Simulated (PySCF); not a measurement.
# Ways to converge the SCF of N³⁺

Do solver options change the result for N³⁺, or only the number of cycles?

Method: method and basis as typed in the scripts; program: PySCF 2.14.0.

1 further run of the same task is left out (for a known fault of the program).

## Step 1: The atom

N³⁺: 1 atom, charge 3, spin multiplicity 1.

## Step 2: The run that the others are compared with

input.py

```python
from pyscf import gto, scf, cc

mol = gto.M(
    atom='N 0 0 0',
    basis='6-311g**',
    charge=3,
    spin=0,
    verbose=4,
)
mf = scf.UHF(mol)
mf.kernel()
mycc = cc.CCSD(mf)
mycc.kernel()
e = mycc.eeccsd(nroots=4)[0]
print('roots (eV) =', (e*27.211386).round(3))
mf.dip_moment()
print('orbital energies (hartree):', [e[max(0, n-3):n+3].round(4) for e, n in zip(mf.mo_energy, mol.nelec)])
```

Launch:

```
OMP_NUM_THREADS=1 python input.py
```

Its log is not repeated here.

Base result: E(SCF) = -51.075198 Eh, 5 cycles, E(CCSD) − E(SCF) = -0.10195 Eh, excitation roots 8.327, 8.327, 8.327, 8.327 eV.

Spin-unrestricted EOM-EE roots include spin flips and other components of the reference, which can be negative or near zero.

## Step 3: Second-order solver on

Variant 1 changes second-order solver: off → on.

input.py, as its differences from that of step 2:

```diff
@@ -10,2 +10,3 @@
 mf = scf.UHF(mol)
+mf = mf.newton()
 mf.kernel()
```

Launch:

```
OMP_NUM_THREADS=1 python input.py
```

Standard output:

```text
PySCF version 2.14.0

[INPUT] verbose = 4
[INPUT] num. atoms = 1
[INPUT] num. electrons = 4
[INPUT] charge = 3
[INPUT] spin (= nelec alpha-beta = 2S) = 0
[INPUT] symmetry False subgroup None
[INPUT] Mole.unit = angstrom
[INPUT] Symbol           X                Y                Z      unit          X                Y                Z       unit  Magmom
[INPUT]  1 N      0.000000000000   0.000000000000   0.000000000000 AA    0.000000000000   0.000000000000   0.000000000000 Bohr   0.0

nuclear repulsion = 0
number of shells = 8
number of NR pGTOs = 31
number of NR cGTOs = 18
basis = 6-311g**
ecp = {}

******** <class 'pyscf.soscf.newton_ah.SecondOrderUHF'> ********
method = SecondOrderUHF
initial guess = minao
damping factor = 0
level_shift factor = 0
DIIS = <class 'pyscf.scf.diis.CDIIS'>
diis_start_cycle = 1
diis_space = 8
diis_damp = 0
SCF conv_tol = 1e-09
SCF conv_tol_grad = None
SCF max_cycles = 50
direct_scf = True
direct_scf_tol = 1e-13
number electrons alpha = 2  beta = 2
******** <class 'pyscf.scf.uhf.UHF'> Newton solver flags ********
SCF tol = 1e-09
conv_tol_grad = None
max. SCF cycles = 50
direct_scf = True
direct_scf_tol = 1e-13
max_cycle_inner = 12
max_stepsize = 0.05
ah_start_tol = 1e+09
ah_level_shift = 0
ah_conv_tol = 1e-12
ah_lindep = 1e-14
ah_start_cycle = 1
ah_max_cycle = 40
ah_grad_trust_region = 2.5
kf_interval = 4
kf_trust_region = 5
canonicalization = True
Set conv_tol_grad to 3.16228e-05
[... the frontier-level lines of each cycle are left out ...]
Initial guess E= -50.8896308853161  |g|= 0.60182
macro= 0  E= -51.0751949078872  delta_E= -0.185564  |g|= 0.0951049  2 KF 7 JK
macro= 1  E= -51.0751983371927  delta_E= -3.42931e-06  |g|= 0.00260932  1 KF 4 JK
macro= 2  E= -51.0751983371926  delta_E= 2.13163e-14  |g|= 3.74879e-07  1 KF 2 JK
Canonicalize SCF orbitals
macro X = 3  E=-51.0751983371926  |g|= 3.74879e-07  total 5 KF 17 JK
converged SCF energy = -51.0751983371926  <S^2> = -9.3258734e-15  2S+1 = 1

******** <class 'pyscf.cc.uccsd.UCCSD'> ********
CC2 = 0
CCSD nocc = (np.int64(2), np.int64(2)), nmo = (18, 18)
max_cycle = 50
direct = 0
conv_tol = 1e-07
conv_tol_normt = 1e-06
diis_space = 6
diis_start_cycle = 0
diis_start_energy_diff = 1e+09
Init t2, MP2 energy = -0.0647182394813505
Init E_corr(UCCSD) = -0.0647182394814109
cycle = 1  E_corr(UCCSD) = -0.0841439631466723  dE = -0.0194257237  norm(t1,t2) = 0.0657987
cycle = 2  E_corr(UCCSD) = -0.0930241561718622  dE = -0.00888019303  norm(t1,t2) = 0.0335643
cycle = 3  E_corr(UCCSD) = -0.102074963541687  dE = -0.00905080737  norm(t1,t2) = 0.0171531
cycle = 4  E_corr(UCCSD) = -0.10191585769252  dE = 0.000159105849  norm(t1,t2) = 0.000246305
cycle = 5  E_corr(UCCSD) = -0.101968213400737  dE = -5.23557082e-05  norm(t1,t2) = 6.99168e-05
cycle = 6  E_corr(UCCSD) = -0.101951511944923  dE = 1.67014558e-05  norm(t1,t2) = 3.35502e-05
cycle = 7  E_corr(UCCSD) = -0.101950270789251  dE = 1.24115567e-06  norm(t1,t2) = 2.36139e-06
cycle = 8  E_corr(UCCSD) = -0.101950253964307  dE = 1.68249449e-08  norm(t1,t2) = 4.2213e-08
UCCSD converged
E(UCCSD) = -51.17714859115694  E_corr = -0.1019502539643065

******** <class 'pyscf.cc.eom_uccsd.EOMEESpinFlip'> ********
max_space = 20
max_cycle = 50
conv_tol = 1e-07
partition = None
EOM-CCSD root 0 E = 0.3060003788570771  qpwt = 0.998087  conv = True
EOM-CCSD root 1 E = 0.3060003788659445  qpwt = 0.998087  conv = True
EOM-CCSD root 2 E = 0.3060005120020384  qpwt = 0.998087  conv = True
EOM-CCSD root 3 E = 0.3060005120020389  qpwt = 0.998087  conv = True
roots (eV) = [8.327 8.327 8.327 8.327]

WARN: System has nonzero charge 3; the dipole moment is origin-dependent.
Location of origin: [0. 0. 0.]

Dipole moment(X, Y, Z, Debye):  0.00000, -0.00000, -0.00000
orbital energies (hartree): [array([-18.1361,  -2.7659,  -1.7149,  -1.7149,  -1.7149]), array([-18.1361,  -2.7659,  -1.7149,  -1.7149,  -1.7149])]
```

Run time: 1.3 s. Hardware: 1 thread of Arm Neoverse V1, shared host; peak memory 0.12 GiB.

This run: E(SCF) = -51.075198 Eh (no change), 3 macro-iterations, E(CCSD) − E(SCF) = -0.10195 Eh, excitation roots 8.327, 8.327, 8.327, 8.327 eV.

## Step 4: Damping 0.5

Variant 2 changes damping: none → 0.5.

input.py, as its differences from that of step 2:

```diff
@@ -10,2 +10,4 @@
 mf = scf.UHF(mol)
+mf.damp = 0.5
+mf.diis_start_cycle = 8
 mf.kernel()
```

Launch:

```
OMP_NUM_THREADS=1 python input.py
```

Standard output:

```text
[... 19 set-up lines left out, the same as in an earlier log ...]
******** <class 'pyscf.scf.uhf.UHF'> ********
method = UHF
[... 1 set-up line left out, the same as in an earlier log ...]
damping factor = 0.5
[... 2 set-up lines left out, the same as in an earlier log ...]
diis_start_cycle = 8
[... 8 set-up lines left out, the same as in an earlier log ...]
Set gradient conv threshold to 3.16228e-05
init E= -53.7877448426307
[... the frontier-level lines of each cycle are left out ...]
cycle= 1 E= -50.8896308853161  delta_E=  2.9  |g|= 0.602  |ddm|= 0.616
cycle= 2 E= -51.0245200852678  delta_E= -0.135  |g|= 0.316  |ddm|= 0.41
cycle= 3 E= -51.0600828532181  delta_E= -0.0356  |g|= 0.172  |ddm|= 0.223
cycle= 4 E= -51.070447518729  delta_E= -0.0104  |g|= 0.0956  |ddm|= 0.125
cycle= 5 E= -51.0736635247569  delta_E= -0.00322  |g|= 0.0541  |ddm|= 0.071
cycle= 6 E= -51.0746955014823  delta_E= -0.00103  |g|= 0.0308  |ddm|= 0.0407
cycle= 7 E= -51.0750324326798  delta_E= -0.000337  |g|= 0.0177  |ddm|= 0.0234
cycle= 8 E= -51.0751944882234  delta_E= -0.000162  |g|= 0.00272  |ddm|= 0.027
cycle= 9 E= -51.0751982472676  delta_E= -3.76e-06  |g|= 0.000416  |ddm|= 0.00413
cycle= 10 E= -51.0751983371927  delta_E= -8.99e-08  |g|= 1.68e-07  |ddm|= 0.000746
cycle= 11 E= -51.0751983371927  delta_E= -3.55e-14  |g|= 1.94e-09  |ddm|= 1.95e-07
Extra cycle  E= -51.0751983371927  delta_E= 7.11e-15  |g|= 1.04e-10  |ddm|= 8.86e-10
converged SCF energy = -51.0751983371927  <S^2> = -7.9936058e-15  2S+1 = 1

******** <class 'pyscf.cc.uccsd.UCCSD'> ********
CC2 = 0
CCSD nocc = (np.int64(2), np.int64(2)), nmo = (18, 18)
max_cycle = 50
direct = 0
conv_tol = 1e-07
conv_tol_normt = 1e-06
diis_space = 6
diis_start_cycle = 0
diis_start_energy_diff = 1e+09
Init t2, MP2 energy = -0.0647182429940696
Init E_corr(UCCSD) = -0.0647182429940696
cycle = 1  E_corr(UCCSD) = -0.0841439651060967  dE = -0.0194257221  norm(t1,t2) = 0.0657987
cycle = 2  E_corr(UCCSD) = -0.0930241569575112  dE = -0.00888019185  norm(t1,t2) = 0.0335643
cycle = 3  E_corr(UCCSD) = -0.102074963460278  dE = -0.0090508065  norm(t1,t2) = 0.0171531
cycle = 4  E_corr(UCCSD) = -0.101915857715971  dE = 0.000159105744  norm(t1,t2) = 0.000246305
cycle = 5  E_corr(UCCSD) = -0.101968213345923  dE = -5.235563e-05  norm(t1,t2) = 6.99167e-05
cycle = 6  E_corr(UCCSD) = -0.101951511908483  dE = 1.67014374e-05  norm(t1,t2) = 3.35502e-05
cycle = 7  E_corr(UCCSD) = -0.1019502707493  dE = 1.24115918e-06  norm(t1,t2) = 2.36139e-06
cycle = 8  E_corr(UCCSD) = -0.101950253925003  dE = 1.68242973e-08  norm(t1,t2) = 4.22128e-08
UCCSD converged
E(UCCSD) = -51.17714859111772  E_corr = -0.1019502539250029

******** <class 'pyscf.cc.eom_uccsd.EOMEESpinFlip'> ********
max_space = 20
max_cycle = 50
conv_tol = 1e-07
partition = None
EOM-CCSD root 0 E = 0.3060005120110841  qpwt = 0.998087  conv = True
EOM-CCSD root 1 E = 0.3060005120113509  qpwt = 0.998087  conv = True
EOM-CCSD root 2 E = 0.3060005121083136  qpwt = 0.998087  conv = True
EOM-CCSD root 3 E = 0.3060005121084692  qpwt = 0.998087  conv = True
roots (eV) = [8.327 8.327 8.327 8.327]

WARN: System has nonzero charge 3; the dipole moment is origin-dependent.
Location of origin: [0. 0. 0.]

Dipole moment(X, Y, Z, Debye):  0.00000, -0.00000,  0.00000
orbital energies (hartree): [array([-18.1361,  -2.7659,  -1.7149,  -1.7149,  -1.7149]), array([-18.1361,  -2.7659,  -1.7149,  -1.7149,  -1.7149])]
```

Wall time 1.3 s (1 thread of Arm Neoverse V1, shared host).

This run: E(SCF) = -51.075198 Eh (no change), 11 cycles, E(CCSD) − E(SCF) = -0.10195 Eh, excitation roots 8.327, 8.327, 8.327, 8.327 eV.

The script also starts DIIS later, which adds to the count of cycles.

## Step 5: Cycle limit 5

Variant 3 changes cycle limit: 50 → 5.

input.py, as its differences from that of step 2:

```diff
@@ -10,2 +10,3 @@
 mf = scf.UHF(mol)
+mf.max_cycle = 5
 mf.kernel()
```

Launch:

```
OMP_NUM_THREADS=1 python input.py
```

Standard output:

```text
[... 30 set-up lines left out, the same as in an earlier log ...]
SCF max_cycles = 5
[... 4 set-up lines left out, the same as in an earlier log ...]
init E= -53.7877448426307
[... the frontier-level lines of each cycle are left out ...]
cycle= 1 E= -50.8896308853161  delta_E=  2.9  |g|= 0.602  |ddm|= 0.616
cycle= 2 E= -51.0717108919484  delta_E= -0.182  |g|= 0.0822  |ddm|= 0.772
cycle= 3 E= -51.0751947923927  delta_E= -0.00348  |g|= 0.00262  |ddm|= 0.139
cycle= 4 E= -51.0751983371514  delta_E= -3.54e-06  |g|= 1.41e-05  |ddm|= 0.00465
cycle= 5 E= -51.0751983371927  delta_E= -4.12e-11  |g|= 1.11e-07  |ddm|= 1.45e-05
Extra cycle  E= -51.0751983371927  delta_E= -4.26e-14  |g|= 1.66e-08  |ddm|= 1.67e-07
converged SCF energy = -51.0751983371927  <S^2> = -8.437695e-15  2S+1 = 1

******** <class 'pyscf.cc.uccsd.UCCSD'> ********
CC2 = 0
CCSD nocc = (np.int64(2), np.int64(2)), nmo = (18, 18)
max_cycle = 50
direct = 0
conv_tol = 1e-07
conv_tol_normt = 1e-06
diis_space = 6
diis_start_cycle = 0
diis_start_energy_diff = 1e+09
Init t2, MP2 energy = -0.0647182431140289
Init E_corr(UCCSD) = -0.064718243114029
cycle = 1  E_corr(UCCSD) = -0.0841439651513392  dE = -0.019425722  norm(t1,t2) = 0.0657987
cycle = 2  E_corr(UCCSD) = -0.0930241569590829  dE = -0.00888019181  norm(t1,t2) = 0.0335643
cycle = 3  E_corr(UCCSD) = -0.102074963457273  dE = -0.0090508065  norm(t1,t2) = 0.0171531
cycle = 4  E_corr(UCCSD) = -0.101915857717334  dE = 0.00015910574  norm(t1,t2) = 0.000246305
cycle = 5  E_corr(UCCSD) = -0.101968213343614  dE = -5.23556263e-05  norm(t1,t2) = 6.99167e-05
cycle = 6  E_corr(UCCSD) = -0.101951511906748  dE = 1.67014369e-05  norm(t1,t2) = 3.35502e-05
cycle = 7  E_corr(UCCSD) = -0.101950270747394  dE = 1.24115935e-06  norm(t1,t2) = 2.36139e-06
cycle = 8  E_corr(UCCSD) = -0.101950253923078  dE = 1.68243161e-08  norm(t1,t2) = 4.22128e-08
UCCSD converged
E(UCCSD) = -51.17714859111581  E_corr = -0.1019502539230777

******** <class 'pyscf.cc.eom_uccsd.EOMEESpinFlip'> ********
max_space = 20
max_cycle = 50
conv_tol = 1e-07
partition = None
EOM-CCSD root 0 E = 0.306000378126242  qpwt = 0.998087  conv = True
EOM-CCSD root 1 E = 0.3060003781784936  qpwt = 0.998087  conv = True
EOM-CCSD root 2 E = 0.3060005120034768  qpwt = 0.998087  conv = True
EOM-CCSD root 3 E = 0.3060005120034908  qpwt = 0.998087  conv = True
roots (eV) = [8.327 8.327 8.327 8.327]

WARN: System has nonzero charge 3; the dipole moment is origin-dependent.
Location of origin: [0. 0. 0.]

Dipole moment(X, Y, Z, Debye):  0.00000,  0.00000,  0.00000
orbital energies (hartree): [array([-18.1361,  -2.7659,  -1.7149,  -1.7149,  -1.7149]), array([-18.1361,  -2.7659,  -1.7149,  -1.7149,  -1.7149])]
```

Run time: 1.1 s. Hardware: 1 thread of Arm Neoverse V1, shared host.

Result: E(SCF) = -51.075198 Eh (no change), 5 cycles, E(CCSD) − E(SCF) = -0.10195 Eh, excitation roots 8.327, 8.327, 8.327, 8.327 eV.

## Step 6: Level shift 0.3 hartree

Variant 4 changes level shift: none → 0.3 hartree.

input.py, as its differences from that of step 2:

```diff
@@ -10,2 +10,3 @@
 mf = scf.UHF(mol)
+mf.level_shift = 0.3
 mf.kernel()
```

Launch:

```
OMP_NUM_THREADS=1 python input.py
```

Standard output:

```text
[... 23 set-up lines left out, the same as in an earlier log ...]
level_shift factor = 0.3
[... 11 set-up lines left out, the same as in an earlier log ...]
init E= -53.7877448426307
[... the frontier-level lines of each cycle are left out ...]
cycle= 1 E= -50.8924556965002  delta_E=  2.9  |g|= 0.597  |ddm|= 0.616
cycle= 2 E= -51.0648416780454  delta_E= -0.172  |g|= 0.14  |ddm|= 0.669
cycle= 3 E= -51.0749778649377  delta_E= -0.0101  |g|= 0.0203  |ddm|= 0.207
cycle= 4 E= -51.0751948868707  delta_E= -0.000217  |g|= 0.00254  |ddm|= 0.0321
cycle= 5 E= -51.0751982866542  delta_E= -3.4e-06  |g|= 0.000308  |ddm|= 0.00406
cycle= 6 E= -51.0751983364618  delta_E= -4.98e-08  |g|= 3.7e-05  |ddm|= 0.000492
cycle= 7 E= -51.0751983371822  delta_E= -7.2e-10  |g|= 4.43e-06  |ddm|= 5.93e-05
Extra cycle  E= -51.0751983371924  delta_E= -1.02e-11  |g|= 6.84e-07  |ddm|= 6.83e-06
converged SCF energy = -51.0751983371924  <S^2> = -6.2172489e-15  2S+1 = 1

******** <class 'pyscf.cc.uccsd.UCCSD'> ********
CC2 = 0
CCSD nocc = (np.int64(2), np.int64(2)), nmo = (18, 18)
max_cycle = 50
direct = 0
conv_tol = 1e-07
conv_tol_normt = 1e-06
diis_space = 6
diis_start_cycle = 0
diis_start_energy_diff = 1e+09
Init t2, MP2 energy = -0.0647182380783406
Init E_corr(UCCSD) = -0.0647182380785453
cycle = 1  E_corr(UCCSD) = -0.0841439632381785  dE = -0.0194257252  norm(t1,t2) = 0.0657987
cycle = 2  E_corr(UCCSD) = -0.0930241568764414  dE = -0.00888019364  norm(t1,t2) = 0.0335643
cycle = 3  E_corr(UCCSD) = -0.102074963582825  dE = -0.00905080671  norm(t1,t2) = 0.0171531
cycle = 4  E_corr(UCCSD) = -0.101915857659949  dE = 0.000159105923  norm(t1,t2) = 0.000246305
cycle = 5  E_corr(UCCSD) = -0.101968213439808  dE = -5.23557799e-05  norm(t1,t2) = 6.99169e-05
cycle = 6  E_corr(UCCSD) = -0.101951511978159  dE = 1.67014616e-05  norm(t1,t2) = 3.35502e-05
cycle = 7  E_corr(UCCSD) = -0.101950270825965  dE = 1.24115219e-06  norm(t1,t2) = 2.36138e-06
cycle = 8  E_corr(UCCSD) = -0.101950254000141  dE = 1.68258241e-08  norm(t1,t2) = 4.22138e-08
UCCSD converged
E(UCCSD) = -51.17714859119259  E_corr = -0.1019502540001411

******** <class 'pyscf.cc.eom_uccsd.EOMEESpinFlip'> ********
max_space = 20
max_cycle = 50
conv_tol = 1e-07
partition = None
EOM-CCSD root 0 E = 0.306000378885808  qpwt = 0.998087  conv = True
EOM-CCSD root 1 E = 0.3060003788882527  qpwt = 0.998087  conv = True
EOM-CCSD root 2 E = 0.3060005120333933  qpwt = 0.998087  conv = True
EOM-CCSD root 3 E = 0.3060005120336312  qpwt = 0.998087  conv = True
roots (eV) = [8.327 8.327 8.327 8.327]

WARN: System has nonzero charge 3; the dipole moment is origin-dependent.
Location of origin: [0. 0. 0.]

Dipole moment(X, Y, Z, Debye): -0.00000,  0.00000,  0.00000
orbital energies (hartree): [array([-18.1361,  -2.7659,  -1.7149,  -1.7149,  -1.7149]), array([-18.1361,  -2.7659,  -1.7149,  -1.7149,  -1.7149])]
```

Wall time 1.2 s (1 thread of Arm Neoverse V1, shared host).

Outcome: E(SCF) = -51.075198 Eh (no change), 7 cycles, E(CCSD) − E(SCF) = -0.10195 Eh, excitation roots 8.327, 8.327, 8.327, 8.327 eV.

## Step 7: Comparison

| run | E(SCF) (hartree) | from base (eV) | cycles | gap (eV) | after the SCF |
| --- | --- | --- | --- | --- | --- |
| base | -51.075198 | 0 | 5 | 28.60 | CCSD correlation -2.774 eV, first root 8.33 eV |
| second-order solver on | -51.075198 | 0.0000 | 3 macro | 28.60 | CCSD correlation -2.774 eV, first root 8.33 eV |
| damping 0.5 | -51.075198 | 0.0000 | 11 | 28.60 | CCSD correlation -2.774 eV, first root 8.33 eV |
| cycle limit 5 | -51.075198 | 0.0000 | 5 | 28.60 | CCSD correlation -2.774 eV, first root 8.33 eV |
| level shift 0.3 hartree | -51.075198 | 0.0000 | 7 | 28.60 | CCSD correlation -2.774 eV, first root 8.33 eV |

Wall time on 1 thread of Arm Neoverse V1, shared host, start-up included: base 1.2 s; second-order solver on 1.3 s; damping 0.5 1.3 s; cycle limit 5 1.1 s; level shift 0.3 hartree 1.2 s.

Distance from each run's final energy (log10 hartree) by cycle:

| run | cycle 1 | cycle 2 | cycle 3 | cycle 5 | cycle 8 | cycle 12 |
| --- | --- | --- | --- | --- | --- | --- |
| base | -0.7 | -2.5 | -5.5 | < -11 | done | done |
| second-order solver on | -5.5 | < -11 | < -11 | done | done | done |
| damping 0.5 | -0.7 | -1.3 | -1.8 | -2.8 | -5.4 | done |
| cycle limit 5 | -0.7 | -2.5 | -5.5 | < -11 | done | done |
| level shift 0.3 hartree | -0.7 | -2.0 | -3.7 | -7.3 | done | done |

In words: The SCF energy stays the same, to the digits that matter, with second-order solver on or damping 0.5 or cycle limit 5 or level shift 0.3 hartree. The base needs 5 cycles and the run with damping 0.5 needs 11.
